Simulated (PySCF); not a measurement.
# BH₉NPSi₂: core binding energies at several levels of theory, part 2 of 3

PySCF 2.14.0. Atoms count from 0.

### Step 6. Core-electron binding energies: PBE, X2C

Job settings and geometry (Å):

```
{"job": {"kind": "xps", "xc": "PBE"}, "charge": 0, "multiplicity": 1}
Si    -1.684771    -1.398214    -0.009556
N     -0.338611    -0.298042     0.336981
Si    -0.666825     1.439950     0.449224
B      0.972781    -0.803424     0.524988
P      2.493260     0.242252     1.069083
H     -2.677760    -1.361267     1.105944
H     -2.377614    -0.957700    -1.258244
H     -1.148886    -2.775839    -0.176911
H     -2.150932     1.601850     0.480511
H     -0.067294     1.991251     1.698392
H     -0.117125     2.168304    -0.731104
H      1.167691    -1.998439     0.454225
H      3.426793    -0.365757     0.182865
H      2.303637     1.429568     0.300067
```

Method: delta-SCF UKS PBE, pcX-2 on the ionised atom, pcseg-1 elsewhere, spin-free X2C.

The log of the run:

```text
ground state, core basis on atom 0 (Si), 169 functions
  cycle   1  E = -1006.68263447  |g| = 4.33e-01
  cycle   2  E = -1006.54520608  |g| = 8.66e-01
  cycle   3  E = -1006.72534965  |g| = 1.36e-01
  cycle   4  E = -1006.73007729  |g| = 4.03e-02
  cycle   5  E = -1006.73059460  |g| = 1.11e-02
  cycle   6  E = -1006.73063092  |g| = 3.99e-03
  cycle   7  E = -1006.73063894  |g| = 7.60e-04
  cycle   8  E = -1006.73063574  |g| = 1.56e-04
  E(ground) = -1006.73123825 Eh
hole in Si 1s of atom 0
  cycle   1  E = -937.88563248  |g| = 4.42e+00
  cycle   2  E = -936.00265920  |g| = 2.75e+00
  cycle   3  E = -927.23673505  |g| = 3.30e+00
  cycle   4  E = -938.79585410  |g| = 5.59e-01
  cycle   5  E = -938.84106881  |g| = 5.29e-01
  cycle   6  E = -938.95544865  |g| = 1.79e-01
  cycle   7  E = -938.97358001  |g| = 2.94e-02
  cycle   8  E = -938.97406246  |g| = 1.26e-02
  cycle   9  E = -938.97417905  |g| = 5.04e-03
  cycle  10  E = -938.97419853  |g| = 1.26e-03
  cycle  11  E = -938.97420194  |g| = 3.46e-04
  E(ion) = -938.97487893 Eh   <S^2> = 0.7515   hole on atom = 1.000   binding energy = 1843.744 eV
hole in Si 2p of atom 0
  cycle   1  E = -1002.47264637  |g| = 1.23e+00
  cycle   2  E = -1000.63494306  |g| = 1.74e+00
  cycle   3  E = -1002.35655904  |g| = 7.85e-01
  cycle   4  E = -1002.75939909  |g| = 2.82e-01
  cycle   5  E = -1002.78267812  |g| = 2.26e-01
  cycle   6  E = -1002.80440714  |g| = 4.47e-02
  cycle   7  E = -1002.80564483  |g| = 1.67e-02
  cycle   8  E = -1002.80581727  |g| = 6.01e-03
  cycle   9  E = -1002.80584602  |g| = 1.02e-03
  cycle  10  E = -1002.80584617  |g| = 2.16e-04
  E(ion) = -1002.80651997 Eh   <S^2> = 0.7519   hole on atom = 1.002   binding energy = 106.797 eV
  2p3/2 = 106.557 eV   2p1/2 = 107.182 eV
ground state, core basis on atom 1 (N), 158 functions
  cycle   1  E = -1006.67409634  |g| = 9.47e-02
  cycle   2  E = -1006.67297925  |g| = 7.66e-02
  cycle   3  E = -1006.67295008  |g| = 8.03e-02
  cycle   4  E = -1006.67438529  |g| = 6.48e-03
  cycle   5  E = -1006.67440019  |g| = 7.35e-04
  cycle   6  E = -1006.67439975  |g| = 2.71e-04
  E(ground) = -1006.67483555 Eh
hole in N 1s of atom 1
  cycle   1  E = -991.11645438  |g| = 1.90e+00
  cycle   2  E = -989.23199867  |g| = 2.66e+00
  cycle   3  E = -991.63267226  |g| = 5.70e-01
  cycle   4  E = -991.53893568  |g| = 6.24e-01
  cycle   5  E = -991.83962842  |g| = 1.28e-01
  cycle   6  E = -991.84840017  |g| = 3.44e-02
  cycle   7  E = -991.84905414  |g| = 8.80e-03
  cycle   8  E = -991.84911845  |g| = 1.49e-03
  cycle   9  E = -991.84911980  |g| = 3.46e-04
  E(ion) = -991.84952554 Eh   <S^2> = 0.7596   hole on atom = 1.000   binding energy = 403.417 eV
ground state, core basis on atom 3 (B), 158 functions
  cycle   1  E = -1006.65537539  |g| = 7.40e-02
  cycle   2  E = -1006.65321937  |g| = 1.11e-01
  cycle   3  E = -1006.65564694  |g| = 3.31e-02
  cycle   4  E = -1006.65586700  |g| = 1.05e-02
  cycle   5  E = -1006.65591048  |g| = 1.74e-03
  cycle   6  E = -1006.65590891  |g| = 2.51e-04
  E(ground) = -1006.65625662 Eh
hole in B 1s of atom 3
  cycle   1  E = -999.05309625  |g| = 1.19e+00
  cycle   2  E = -996.93339312  |g| = 2.18e+00
  cycle   3  E = -999.39621943  |g| = 3.86e-01
  cycle   4  E = -999.44294359  |g| = 2.99e-01
  cycle   5  E = -999.46336564  |g| = 2.46e-01
  cycle   6  E = -999.49883041  |g| = 2.57e-02
  cycle   7  E = -999.49906609  |g| = 1.96e-02
  cycle   8  E = -999.49939926  |g| = 3.18e-03
  cycle   9  E = -999.49941026  |g| = 1.07e-03
  cycle  10  E = -999.49941219  |g| = 5.83e-04
  cycle  11  E = -999.49941286  |g| = 1.76e-04
  E(ion) = -999.49970762 Eh   <S^2> = 0.7870   hole on atom = 1.000   binding energy = 194.740 eV
ground state, core basis on atom 4 (P), 169 functions
  cycle   1  E = -1006.75584824  |g| = 3.10e-01
  cycle   2  E = -1006.75588276  |g| = 4.12e-02
  cycle   3  E = -1006.75572327  |g| = 3.78e-02
  cycle   4  E = -1006.75602811  |g| = 1.50e-02
  cycle   5  E = -1006.75608592  |g| = 3.58e-03
  cycle   6  E = -1006.75608801  |g| = 8.53e-04
  cycle   7  E = -1006.75609004  |g| = 1.57e-04
  E(ground) = -1006.75672617 Eh
hole in P 1s of atom 4
  cycle   1  E = -926.74507827  |g| = 4.79e+00
  cycle   2  E = -922.27383049  |g| = 3.26e+00
  cycle   3  E = -903.34527626  |g| = 3.32e+00
  cycle   4  E = -927.27047085  |g| = 9.46e-01
  cycle   5  E = -922.72231405  |g| = 1.77e+00
  cycle   6  E = -927.75039292  |g| = 5.14e-01
  cycle   7  E = -927.87824570  |g| = 1.80e-01
  cycle   8  E = -927.89516769  |g| = 6.33e-02
  cycle   9  E = -927.89744013  |g| = 2.70e-02
  cycle  10  E = -927.89777238  |g| = 7.50e-03
  cycle  11  E = -927.89779845  |g| = 1.16e-03
  cycle  12  E = -927.89780148  |g| = 4.08e-04
  E(ion) = -927.89832129 Eh   <S^2> = 0.7513   hole on atom = 1.000   binding energy = 2145.846 eV
hole in P 2p of atom 4
  cycle   1  E = -1001.39234532  |g| = 1.38e+00
  cycle   2  E = -999.06181813  |g| = 1.94e+00
  cycle   3  E = -1001.38147405  |g| = 7.03e-01
  cycle   4  E = -1001.73414789  |g| = 2.95e-01
  cycle   5  E = -1001.75115793  |g| = 2.41e-01
  cycle   6  E = -1001.77740600  |g| = 3.51e-02
  cycle   7  E = -1001.77815084  |g| = 1.45e-02
  cycle   8  E = -1001.77827646  |g| = 3.34e-03
  cycle   9  E = -1001.77828218  |g| = 1.10e-03
  cycle  10  E = -1001.77828204  |g| = 1.82e-04
  E(ion) = -1001.77879330 Eh   <S^2> = 0.7516   hole on atom = 1.002   binding energy = 135.456 eV
  2p3/2 = 135.234 eV   2p1/2 = 136.127 eV
```

Wall time 25 s (1 thread of Arm Neoverse V1, shared host); peak memory 0.61 GiB.

The holes in one table. −ε is the ground-state orbital energy:

| hole | stands for | environment | ΔSCF (eV; 2p as the shell's mean) | −ε (eV) | ⟨S²⟩ |
| --- | --- | --- | --- | --- | --- |
| Si1s on Si0 | Si0, Si2 | silicon bonded to N, 3 H | 1843.74 | 1784.1 | 0.751 |
| Si2p on Si0 | Si0, Si2 | silicon bonded to N, 3 H | 106.77 | 94.6 | 0.752 |
| N1s on N1 | N1 | nitrogen bonded to B, 2 Si | 403.42 | 380.9 | 0.760 |
| B1s on B3 | B3 | boron bonded to N, P, H | 194.74 | 177.5 | 0.787 |
| P1s on P4 | P4 | phosphorus bonded to B, 2 H | 2145.85 | 2081.1 | 0.751 |
| P2p on P4 | P4 | phosphorus bonded to B, 2 H | 135.53 | 122.5 | 0.752 |

Each hole run stands for the others of its class of like atoms.

With the spin-orbit splitting: Si0 2p3/2 106.56, 2p1/2 107.18 eV; P4 2p3/2 135.23, 2p1/2 136.13 eV. The table gives each 2p level as the mean over the whole 2p shell (two parts 2p3/2, one part 2p1/2), which differs a little from the single hole in the log.

### Step 7. Core-electron binding energies: HF, X2C

Settings changed since step 6:

```diff
@@ -1,2 +1,2 @@
-{"job": {"kind": "xps", "xc": "PBE"}, "charge": 0, "multiplicity": 1}
+{"job": {"kind": "xps", "xc": "HF"}, "charge": 0, "multiplicity": 1}
 Si    -1.684771    -1.398214    -0.009556
```

With the program's defaults for keys left out, this is: delta-SCF UKS HF, pcX-2 on the ionised atom, pcseg-1 elsewhere, spin-free X2C.

The log of the run:

```text
ground state, core basis on atom 0 (Si), 169 functions
  cycle   1  E = -1004.84446324  |g| = 3.88e-01
  cycle   2  E = -1004.91178486  |g| = 1.13e-01
  cycle   3  E = -1004.91754463  |g| = 5.45e-02
  cycle   4  E = -1004.91845867  |g| = 1.31e-02
  cycle   5  E = -1004.91853057  |g| = 3.30e-03
  cycle   6  E = -1004.91853972  |g| = 1.01e-03
  cycle   7  E = -1004.91854079  |g| = 2.73e-04
  E(ground) = -1004.91854079 Eh
hole in Si 1s of atom 0
  cycle   1  E = -935.95399435  |g| = 4.32e+00
  cycle   2  E = -936.90283072  |g| = 1.00e+00
  cycle   3  E = -936.99918355  |g| = 8.69e-02
  cycle   4  E = -937.00135303  |g| = 2.37e-02
  cycle   5  E = -937.00163886  |g| = 7.77e-03
  cycle   6  E = -937.00168847  |g| = 3.42e-03
  cycle   7  E = -937.00170640  |g| = 1.70e-03
  cycle   8  E = -937.00171399  |g| = 7.28e-04
  cycle   9  E = -937.00171548  |g| = 3.05e-04
  E(ion) = -937.00171548 Eh   <S^2> = 0.7546   hole on atom = 1.000   binding energy = 1848.111 eV
hole in Si 2p of atom 0
  cycle   1  E = -1000.66791763  |g| = 1.20e+00
  cycle   2  E = -1000.95731307  |g| = 3.91e-01
  cycle   3  E = -1000.98535638  |g| = 3.22e-02
  cycle   4  E = -1000.98595275  |g| = 1.32e-02
  cycle   5  E = -1000.98611110  |g| = 6.66e-03
  cycle   6  E = -1000.98617612  |g| = 3.75e-03
  cycle   7  E = -1000.98620408  |g| = 1.63e-03
  cycle   8  E = -1000.98621089  |g| = 5.87e-04
  cycle   9  E = -1000.98621169  |g| = 2.07e-04
  E(ion) = -1000.98621169 Eh   <S^2> = 0.7600   hole on atom = 1.002   binding energy = 107.004 eV
  2p3/2 = 106.800 eV   2p1/2 = 107.394 eV
ground state, core basis on atom 1 (N), 158 functions
  cycle   1  E = -1004.86336810  |g| = 3.35e-02
  cycle   2  E = -1004.86350049  |g| = 8.02e-03
  cycle   3  E = -1004.86351211  |g| = 4.82e-03
  cycle   4  E = -1004.86351705  |g| = 4.66e-04
  E(ground) = -1004.86351705 Eh
hole in N 1s of atom 1
  cycle   1  E = -989.30209975  |g| = 1.86e+00
  cycle   2  E = -989.68597790  |g| = 1.10e+00
  cycle   3  E = -990.02332605  |g| = 1.18e-01
  cycle   4  E = -990.02837621  |g| = 2.13e-02
  cycle   5  E = -990.02891275  |g| = 1.05e-02
  cycle   6  E = -990.02909834  |g| = 3.29e-03
  cycle   7  E = -990.02911523  |g| = 8.69e-04
  cycle   8  E = -990.02911637  |g| = 2.54e-04
  E(ion) = -990.02911637 Eh   <S^2> = 0.7772   hole on atom = 1.000   binding energy = 403.665 eV
ground state, core basis on atom 3 (B), 158 functions
  cycle   1  E = -1004.84153305  |g| = 3.58e-02
  cycle   2  E = -1004.84169419  |g| = 1.91e-02
  cycle   3  E = -1004.84176753  |g| = 3.40e-03
  cycle   4  E = -1004.84177062  |g| = 4.59e-04
  E(ground) = -1004.84177062 Eh
hole in B 1s of atom 3
  cycle   1  E = -997.21512161  |g| = 1.16e+00
  cycle   2  E = -997.43916366  |g| = 6.41e-01
  cycle   3  E = -997.62631073  |g| = 1.49e-01
  cycle   4  E = -997.63804095  |g| = 3.72e-02
  cycle   5  E = -997.63917869  |g| = 1.85e-02
  cycle   6  E = -997.63991691  |g| = 1.25e-02
  cycle   7  E = -997.64057214  |g| = 9.47e-03
  cycle   8  E = -997.64112920  |g| = 8.10e-03
  cycle   9  E = -997.64186016  |g| = 6.51e-03
  cycle  10  E = -997.64244968  |g| = 4.92e-03
  cycle  11  E = -997.64267336  |g| = 2.79e-03
  cycle  12  E = -997.64278695  |g| = 1.59e-03
  cycle  13  E = -997.64279744  |g| = 8.84e-04
  cycle  14  E = -997.64280378  |g| = 5.07e-04
  cycle  15  E = -997.64280510  |g| = 3.69e-04
  E(ion) = -997.64280510 Eh   <S^2> = 1.0009   hole on atom = 1.000   binding energy = 195.894 eV
ground state, core basis on atom 4 (P), 169 functions
  cycle   1  E = -1004.94254115  |g| = 8.36e-02
  cycle   2  E = -1004.94270365  |g| = 6.93e-03
  cycle   3  E = -1004.94271192  |g| = 1.80e-03
  cycle   4  E = -1004.94271302  |g| = 6.88e-04
  cycle   5  E = -1004.94271328  |g| = 2.92e-04
  E(ground) = -1004.94271328 Eh
hole in P 1s of atom 4
  cycle   1  E = -924.79775780  |g| = 4.68e+00
  cycle   2  E = -925.79549639  |g| = 1.06e+00
  cycle   3  E = -925.90950128  |g| = 9.98e-02
  cycle   4  E = -925.91206316  |g| = 2.40e-02
  cycle   5  E = -925.91231406  |g| = 7.89e-03
  cycle   6  E = -925.91236078  |g| = 3.20e-03
  cycle   7  E = -925.91237847  |g| = 1.71e-03
  cycle   8  E = -925.91238772  |g| = 7.66e-04
  cycle   9  E = -925.91238969  |g| = 3.10e-04
  E(ion) = -925.91238969 Eh   <S^2> = 0.7547   hole on atom = 1.000   binding energy = 2150.525 eV
hole in P 2p of atom 4
  cycle   1  E = -999.57990701  |g| = 1.34e+00
  cycle   2  E = -999.91165029  |g| = 4.55e-01
  cycle   3  E = -999.95032418  |g| = 3.13e-02
  cycle   4  E = -999.95093857  |g| = 1.78e-02
  cycle   5  E = -999.95115165  |g| = 7.95e-03
  cycle   6  E = -999.95126859  |g| = 4.55e-03
  cycle   7  E = -999.95132896  |g| = 2.05e-03
  cycle   8  E = -999.95134381  |g| = 6.76e-04
  cycle   9  E = -999.95134511  |g| = 2.36e-04
  E(ion) = -999.95134511 Eh   <S^2> = 0.7649   hole on atom = 1.002   binding energy = 135.822 eV
  2p3/2 = 135.528 eV   2p1/2 = 136.379 eV
```

Wall time 31 s (1 thread of Arm Neoverse V1, shared host); peak memory 0.56 GiB.

The holes in one table. −ε is the ground-state orbital energy:

| hole | stands for | environment | ΔSCF (eV; 2p as the shell's mean) | −ε (eV) | ⟨S²⟩ |
| --- | --- | --- | --- | --- | --- |
| Si1s on Si0 | Si0, Si2 | silicon bonded to N, 3 H | 1848.11 | 1876.6 | 0.755 |
| Si2p on Si0 | Si0, Si2 | silicon bonded to N, 3 H | 107.00 | 115.7 | 0.760 |
| N1s on N1 | N1 | nitrogen bonded to B, 2 Si | 403.66 | 423.4 | 0.777 |
| B1s on B3 | B3 | boron bonded to N, P, H | 195.89 (doubtful) | 207.5 | 1.001 |
| P1s on P4 | P4 | phosphorus bonded to B, 2 H | 2150.52 | 2180.9 | 0.755 |
| P2p on P4 | P4 | phosphorus bonded to B, 2 H | 135.81 | 145.9 | 0.765 |

Each hole run stands for the others of its class of like atoms.

Doubtful: the ion did not converge, its hole moved, or its ⟨S²⟩ is well above 0.75.

With the spin-orbit splitting: Si0 2p3/2 106.80, 2p1/2 107.39 eV; P4 2p3/2 135.53, 2p1/2 136.38 eV. The table gives each 2p level as the mean over the whole 2p shell (two parts 2p3/2, one part 2p1/2), which differs a little from the single hole in the log.

### Step 8. X-ray photoelectron lines: SCAN, X2C

Settings changed since step 7:

```diff
@@ -1,2 +1,2 @@
-{"job": {"kind": "xps", "xc": "HF"}, "charge": 0, "multiplicity": 1}
+{"job": {"kind": "xps", "basis": "pcX-1"}, "charge": 0, "multiplicity": 1}
 Si    -1.684771    -1.398214    -0.009556
```

Level: delta-SCF UKS SCAN, pcX-1 on the ionised atom, pcseg-1 elsewhere, spin-free X2C.

The log of the run:

```text
ground state, core basis on atom 0 (Si), 149 functions
  cycle   1  E = -1007.23950469  |g| = 4.57e-01
  cycle   2  E = -1007.13599748  |g| = 7.91e-01
  cycle   3  E = -1007.28657949  |g| = 1.20e-01
  cycle   4  E = -1007.29062168  |g| = 3.32e-02
  cycle   5  E = -1007.29099975  |g| = 5.93e-03
  cycle   6  E = -1007.29101255  |g| = 2.06e-03
  cycle   7  E = -1007.29101379  |g| = 5.77e-04
  cycle   8  E = -1007.29101361  |g| = 2.66e-04
  E(ground) = -1007.33805028 Eh
hole in Si 1s of atom 0
  cycle   1  E = -938.34222325  |g| = 4.35e+00
  cycle   2  E = -937.07473649  |g| = 2.37e+00
  cycle   3  E = -929.51428366  |g| = 2.87e+00
  cycle   4  E = -939.30473545  |g| = 3.96e-01
  cycle   5  E = -939.37110785  |g| = 2.19e-01
  cycle   6  E = -939.39193231  |g| = 1.07e-01
  cycle   7  E = -939.39814028  |g| = 2.97e-02
  cycle   8  E = -939.39856968  |g| = 9.29e-03
  cycle   9  E = -939.39862425  |g| = 4.01e-03
  cycle  10  E = -939.39863560  |g| = 1.18e-03
  cycle  11  E = -939.39863815  |g| = 3.10e-04
  E(ion) = -939.45442271 Eh   <S^2> = 0.7523   hole on atom = 1.000   binding energy = 1847.208 eV
hole in Si 2p of atom 0
  cycle   1  E = -1002.99909684  |g| = 1.23e+00
  cycle   2  E = -1001.53299870  |g| = 1.49e+00
  cycle   3  E = -1002.89404748  |g| = 7.66e-01
  cycle   4  E = -1003.28250777  |g| = 2.33e-01
  cycle   5  E = -1003.30557242  |g| = 1.82e-01
  cycle   6  E = -1003.32072178  |g| = 3.03e-02
  cycle   7  E = -1003.32123598  |g| = 1.41e-02
  cycle   8  E = -1003.32136061  |g| = 5.48e-03
  cycle   9  E = -1003.32138224  |g| = 1.18e-03
  cycle  10  E = -1003.32138295  |g| = 2.40e-04
  E(ion) = -1003.38013199 Eh   <S^2> = 0.7518   hole on atom = 1.002   binding energy = 107.700 eV
  2p3/2 = 107.462 eV   2p1/2 = 108.083 eV
ground state, core basis on atom 1 (N), 137 functions
  cycle   1  E = -1007.19310689  |g| = 4.65e-02
  cycle   2  E = -1007.19265341  |g| = 6.49e-02
  cycle   3  E = -1007.19350231  |g| = 1.65e-02
  cycle   4  E = -1007.19357285  |g| = 3.64e-03
  cycle   5  E = -1007.19357700  |g| = 7.83e-04
  cycle   6  E = -1007.19357820  |g| = 1.80e-04
  E(ground) = -1007.28065677 Eh
hole in N 1s of atom 1
  cycle   1  E = -991.60391499  |g| = 1.87e+00
  cycle   2  E = -990.34541996  |g| = 2.32e+00
  cycle   3  E = -992.16973688  |g| = 5.33e-01
  cycle   4  E = -992.19978422  |g| = 4.09e-01
  cycle   5  E = -992.32944735  |g| = 9.69e-02
  cycle   6  E = -992.33509417  |g| = 1.76e-02
  cycle   7  E = -992.33526162  |g| = 5.43e-03
  cycle   8  E = -992.33528751  |g| = 1.30e-03
  cycle   9  E = -992.33528801  |g| = 4.91e-04
  E(ion) = -992.42124108 Eh   <S^2> = 0.7661   hole on atom = 1.000   binding energy = 404.345 eV
ground state, core basis on atom 3 (B), 137 functions
  cycle   1  E = -1007.19088408  |g| = 3.34e-02
  cycle   2  E = -1007.19029399  |g| = 5.56e-02
  cycle   3  E = -1007.19105932  |g| = 8.37e-03
  cycle   4  E = -1007.19107701  |g| = 2.64e-03
  cycle   5  E = -1007.19108037  |g| = 4.77e-04
  E(ground) = -1007.28189957 Eh
hole in B 1s of atom 3
  cycle   1  E = -999.56866922  |g| = 1.17e+00
  cycle   2  E = -997.95008278  |g| = 1.93e+00
  cycle   3  E = -999.89521306  |g| = 3.86e-01
  cycle   4  E = -999.95891197  |g| = 2.43e-01
  cycle   5  E = -999.97990909  |g| = 1.84e-01
  cycle   6  E = -1000.00090789  |g| = 3.08e-02
  cycle   7  E = -1000.00149483  |g| = 1.83e-02
  cycle   8  E = -1000.00185937  |g| = 6.59e-03
  cycle   9  E = -1000.00194959  |g| = 4.54e-03
  cycle  10  E = -1000.00199578  |g| = 1.98e-03
  cycle  11  E = -1000.00200463  |g| = 6.67e-04
  cycle  12  E = -1000.00200461  |g| = 2.53e-04
  E(ion) = -1000.09357778 Eh   <S^2> = 0.8370   hole on atom = 1.000   binding energy = 195.604 eV
ground state, core basis on atom 4 (P), 149 functions
  cycle   1  E = -1007.30717035  |g| = 2.13e-01
  cycle   2  E = -1007.30706724  |g| = 3.54e-02
  cycle   3  E = -1007.30658173  |g| = 5.53e-02
  cycle   4  E = -1007.30746724  |g| = 9.03e-03
  cycle   5  E = -1007.30748786  |g| = 3.83e-03
  cycle   6  E = -1007.30748915  |g| = 6.23e-04
  cycle   7  E = -1007.30748908  |g| = 9.23e-05
  E(ground) = -1007.36599596 Eh
hole in P 1s of atom 4
  cycle   1  E = -927.16265473  |g| = 4.71e+00
  cycle   2  E = -925.69790830  |g| = 2.40e+00
  cycle   3  E = -914.37308935  |g| = 2.73e+00
  cycle   4  E = -928.21550559  |g| = 3.96e-01
  cycle   5  E = -928.23741431  |g| = 3.60e-01
  cycle   6  E = -928.30464643  |g| = 8.92e-02
  cycle   7  E = -928.30792199  |g| = 4.01e-02
  cycle   8  E = -928.30867379  |g| = 1.06e-02
  cycle   9  E = -928.30874527  |g| = 3.08e-03
  cycle  10  E = -928.30875029  |g| = 8.53e-04
  cycle  11  E = -928.30875140  |g| = 2.72e-04
  E(ion) = -928.36929173 Eh   <S^2> = 0.7519   hole on atom = 1.000   binding energy = 2149.610 eV
hole in P 2p of atom 4
  cycle   1  E = -1001.89682108  |g| = 1.38e+00
  cycle   2  E = -1001.78670269  |g| = 1.16e+00
  cycle   3  E = -1002.21516552  |g| = 3.43e-01
  cycle   4  E = -1002.26185686  |g| = 2.12e-01
  cycle   5  E = -1002.28211556  |g| = 5.56e-02
  cycle   6  E = -1002.28384234  |g| = 1.07e-02
  cycle   7  E = -1002.28391020  |g| = 3.81e-03
  cycle   8  E = -1002.28392231  |g| = 9.21e-04
  cycle   9  E = -1002.28392298  |g| = 4.94e-04
  E(ion) = -1002.35441012 Eh   <S^2> = 0.7533   hole on atom = 1.002   binding energy = 136.372 eV
  2p3/2 = 136.151 eV   2p1/2 = 137.040 eV
```

Run time: 33 s. Hardware: 1 thread of Arm Neoverse V1, shared host; peak memory 0.48 GiB.

The holes in one table. −ε is the ground-state orbital energy:

| hole | stands for | environment | ΔSCF (eV; 2p as the shell's mean) | −ε (eV) | ⟨S²⟩ |
| --- | --- | --- | --- | --- | --- |
| Si1s on Si0 | Si0, Si2 | silicon bonded to N, 3 H | 1847.21 | 1794.0 | 0.752 |
| Si2p on Si0 | Si0, Si2 | silicon bonded to N, 3 H | 107.67 | 96.8 | 0.752 |
| N1s on N1 | N1 | nitrogen bonded to B, 2 Si | 404.35 | 386.1 | 0.766 |
| B1s on B3 | B3 | boron bonded to N, P, H | 195.60 | 180.5 | 0.837 |
| P1s on P4 | P4 | phosphorus bonded to B, 2 H | 2149.61 | 2092.4 | 0.752 |
| P2p on P4 | P4 | phosphorus bonded to B, 2 H | 136.45 | 125.4 | 0.753 |

Each hole run stands for the others of its class of like atoms.

With the spin-orbit splitting: Si0 2p3/2 107.46, 2p1/2 108.08 eV; P4 2p3/2 136.15, 2p1/2 137.04 eV. The table gives each 2p level as the mean over the whole 2p shell (two parts 2p3/2, one part 2p1/2), which differs a little from the single hole in the log.

(Continued in part 3 of 3.)
